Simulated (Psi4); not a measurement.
# InHCl2 (InCl2H) at wB97X/def2-SVPD (core potential)

What is the vertical ionisation energy of InHCl2 (InCl2H) at wB97X/def2-SVPD (core potential)? Input form: a Python script.

Program for the calculation: Psi4 1.11.

## (1) The system as given

The species is InHCl2 (4 atoms), meant as a singlet with charge 0. SMILES: `[H][In]([Cl])[Cl]`. The shape comes from GFN2-xTB, which is rough for such elements, and wasn't checked as a minimum.

Bond lengths: In1–Cl2 2.286 Å, In1–Cl3 2.286 Å, In1–H4 1.709 Å. Angles: Cl2–In1–Cl3 113.5°, Cl2–In1–H4 123.2°, Cl3–In1–H4 123.2°.

## (2) A single-point energy at wB97X/def2-SVPD (core potential)

Input file job.py:

```python
import psi4

psi4.set_memory('1600 MB')
psi4.set_num_threads(1)
psi4.core.set_output_file('psi4.out', False)

mol = psi4.geometry("""
In    -0.101990    -0.171200     0.000100
Cl     2.182270    -0.073550     0.013530
Cl    -1.103820     1.883910    -0.015020
H     -0.976460    -1.639160     0.001390
units angstrom
symmetry c1
no_reorient
no_com
""")

psi4.set_options({
    'puream': True,
    'e_convergence': 1e-09,
    'd_convergence': 1e-08,
    'scf_type': 'pk',
    'dft_radial_points': 99,
    'dft_spherical_points': 590,
})

result, w = psi4.energy("wb97x/def2-SVPD", molecule=mol, return_wfn=True)
psi4.oeprop(w, "MAYER_INDICES", "MULLIKEN_CHARGES", "DIPOLE")
print(f'wb97x/def2-SVPD energy: {result:.10f} Eh')
for k, v in sorted(psi4.core.scalar_variables().items()):
    print(f'{k:45s} {v:18.10f}')
```

Launch:

```console
$ python job.py
```

psi4.out:

```text
[...]
    !!!  WARNING: ECP capability is in beta. Please check occupations closely.  !!!
[...]
  Running in c1 symmetry.
[...]
  Nuclear repulsion =  216.843821137578743
[...]
  Multiplicity = 1
[...]
  Nalpha       = 28
  Nbeta        = 28
[...]
    Number of basis functions: 94
[...]
   @RKS iter   1: -1110.90997969897967   -1.02680e+00   4.08577e-03 ADIIS/DIIS
[...]
   @RKS iter  11: -1110.98173362551029   -2.72848e-12   2.50345e-09 DIIS
[...]
    Orbital Energies [Eh]
    ---------------------
    Doubly Occupied:
       1A   -101.475848     2A   -101.475845     3A     -9.546550
       4A     -9.546545     5A     -7.312097     6A     -7.312084
       7A     -7.306601     8A     -7.306597     9A     -7.305688
      10A     -7.305681    11A     -4.841964    12A     -3.257511
      13A     -3.249490    14A     -3.246448    15A     -0.976731
      16A     -0.974885    17A     -0.941891    18A     -0.941749
      19A     -0.938614    20A     -0.911288    21A     -0.892554
      22A     -0.573203    23A     -0.471640    24A     -0.469249
      25A     -0.445728    26A     -0.429519    27A     -0.423053
      28A     -0.418599
[...]
  @RKS Final Energy: -1110.98173362551029
   => Energetics <=
    Nuclear Repulsion Energy =            216.8438211375787432
    One-Electron Energy =               -2038.1957858837827189
    Two-Electron Energy =                 765.2657101064875178
    DFT Exchange-Correlation Energy =     -54.8954789857938437
    Empirical Dispersion Energy =           0.0000000000000000
    VV10 Nonlocal Energy =                  0.0000000000000000
    Total Energy =                      -1110.9817336255105147
[...]
 Multipole Moments:
 ------------------------------------------------------------------------------------
     Multipole            Electronic (a.u.)      Nuclear  (a.u.)        Total (a.u.)
 ------------------------------------------------------------------------------------
 L = 1.  Multiply by 2.5417464519 to convert [e a0] to [Debye]
 Dipole X            :        -29.2503186           28.7529389           -0.4973797
 Dipole Y            :        -49.1017554           48.2669312           -0.8348242
 Dipole Z            :          0.0418738           -0.0412716            0.0006021
 Magnitude           :                                                    0.9717605
[...]
  Mulliken Charges: (a.u.)
   Center  Symbol    Alpha    Beta     Spin     Total
       1    IN     9.94377  9.94377  0.00000  1.11246
       2    CL     8.78145  8.78145  0.00000 -0.56289
       3    CL     8.78144  8.78144  0.00000 -0.56289
       4     H     0.49334  0.49334  0.00000  0.01332
   Total alpha = 28.00000, Total beta = 28.00000, Total charge = -0.00000
  Mayer Bond Indices:
[...]
```

On the terminal:

```text
wb97x/def2-SVPD energy: -1110.9817336255 Eh
CURRENT ENERGY                                  -1110.9817336255
CURRENT REFERENCE ENERGY                        -1110.9817336255
DD SOLVATION ENERGY                                 0.0000000000
DFT FUNCTIONAL TOTAL ENERGY                     -1110.9817336255
DFT TOTAL ENERGY                                -1110.9817336255
DFT VV10 ENERGY                                     0.0000000000
DFT XC ENERGY                                     -54.8954789858
GRID ELECTRONS ALPHA                               28.0000008004
GRID ELECTRONS BETA                                28.0000008004
GRID ELECTRONS TOTAL                               56.0000016007
NUCLEAR REPULSION ENERGY                          216.8438211376
ONE-ELECTRON ENERGY                             -2038.1957858838
PCM POLARIZATION ENERGY                             0.0000000000
PE ENERGY                                           0.0000000000
SCF ITERATION ENERGY                            -1110.9817336255
SCF ITERATIONS                                     11.0000000000
SCF TOTAL ENERGY                                -1110.9817336255
TWO-ELECTRON ENERGY                               765.2657101065
XC GRID RADIAL POINTS                              99.0000000000
XC GRID SPHERICAL POINTS                          590.0000000000
XC GRID TOTAL POINTS                           225235.0000000000
```

It took 17 s on 1 thread of Intel Xeon Platinum 8175M at 2.50GHz (Skylake/Cascade Lake), shared host; peak memory 0.93 GiB.

## (3) The doublet cation, same level

Input file run.py:

```python
import psi4

psi4.set_memory('1600 MB')
psi4.set_num_threads(1)
psi4.set_output_file('output.dat', False)

molecule = psi4.geometry("""
1 2
In
Cl 1 2.286386
Cl 1 2.286344 2 113.54202
H 1 1.708685 3 123.22865 2 179.99449
symmetry c1
no_reorient
no_com
""")

psi4.set_options({
    'basis': 'def2-SVPD',
    'reference': 'uks',
    'puream': True,
    'e_convergence': 1e-09,
    'd_convergence': 1e-08,
    'scf_type': 'pk',
    'dft_radial_points': 99,
    'dft_spherical_points': 590,
    'maxiter': 200,
})

result, w = psi4.energy('WB97X', return_wfn=True)
psi4.oeprop(w, 'WIBERG_LOWDIN_INDICES', 'DIPOLE', 'LOWDIN_CHARGES')
print('E =', round(result, 9))
```

Launch:

```console
$ python run.py
```

output.dat:

```text
[...]
    !!!  WARNING: ECP capability is in beta. Please check occupations closely.  !!!
[...]
  Running in c1 symmetry.
[...]
  Nuclear repulsion =  216.843812325943532
[...]
  Multiplicity = 2
[...]
  Nalpha       = 28
  Nbeta        = 27
[...]
    Number of basis functions: 94
[...]
   @UKS iter   1: -1110.50129210458408   -6.84060e-01   3.23071e-03 DIIS/ADIIS
[...]
   @UKS iter  35: -1110.55577195779051   -2.45336e-10   7.84665e-09 DIIS
[...]
   @S^2 Observed:                7.689211891E-01
[...]
    Orbital Energies [Eh]
    ---------------------
    Alpha Occupied:
       1A   -101.727672     2A   -101.727358     3A     -9.796024
       4A     -9.795715     5A     -7.564929     6A     -7.564608
       7A     -7.556913     8A     -7.556597     9A     -7.553531
      10A     -7.553230    11A     -5.073570    12A     -3.485675
      13A     -3.481380    14A     -3.480469    15A     -1.213819
      16A     -1.211196    17A     -1.175650    18A     -1.169556
      19A     -1.167961    20A     -1.145270    21A     -1.130144
      22A     -0.805596    23A     -0.709706    24A     -0.707563
      25A     -0.670269    26A     -0.669350    27A     -0.659080
      28A     -0.656338
    Alpha Virtual:
[...]
  @UKS Final Energy: -1110.55577195779051
   => Energetics <=
    Nuclear Repulsion Energy =            216.8438123259435315
    One-Electron Energy =               -2024.9349866387610746
    Two-Electron Energy =                 752.2560918622893951
    DFT Exchange-Correlation Energy =     -54.7206895072624349
    Empirical Dispersion Energy =           0.0000000000000000
    VV10 Nonlocal Energy =                  0.0000000000000000
    Total Energy =                      -1110.5557719577907392
[...]
 Multipole Moments:
 ------------------------------------------------------------------------------------
     Multipole            Electronic (a.u.)      Nuclear  (a.u.)        Total (a.u.)
 ------------------------------------------------------------------------------------
 L = 1.  Multiply by 2.5417464519 to convert [e a0] to [Debye]
 Dipole X            :          0.0001977           -0.0001809            0.0000169
 Dipole Y            :        -24.3948889           23.7197334           -0.6751554
 Dipole Z            :        -15.9778130           15.5394021           -0.4384110
 Magnitude           :                                                    0.8050087
[...]
```

The script printed:

```text
E = -1110.555771958
```

Wall time 50 s (1 thread of Intel Xeon Platinum 8175M at 2.50GHz (Skylake/Cascade Lake), shared host); peak memory 0.93 GiB.

## (4) What came out

Level: wB97X/def2-SVPD (core potential).

```
                                          quantity           value
                      singlet InHCl2: total energy  -1110.98173 Eh
                     singlet InHCl2: dipole moment          2.47 D
                       singlet InHCl2: HOMO energy       -11.39 eV
                       singlet InHCl2: LUMO energy        -0.17 eV
                     singlet InHCl2: HOMO–LUMO gap        11.22 eV
                      doublet cation: total energy  -1110.55577 Eh
doublet cation: HOMO energy (highest over α and β)       -16.42 eV
 doublet cation: LUMO energy (lowest over α and β)       -11.80 eV
                              doublet cation: ⟨S²⟩           0.769
vertical ionisation energy (to the doublet cation)       11.591 eV
```

**Reading.** The vertical ionisation energy comes to 11.59 eV (1118 kJ/mol). The negative HOMO energy of the first species, 11.39 eV, lies 0.20 eV below that difference.
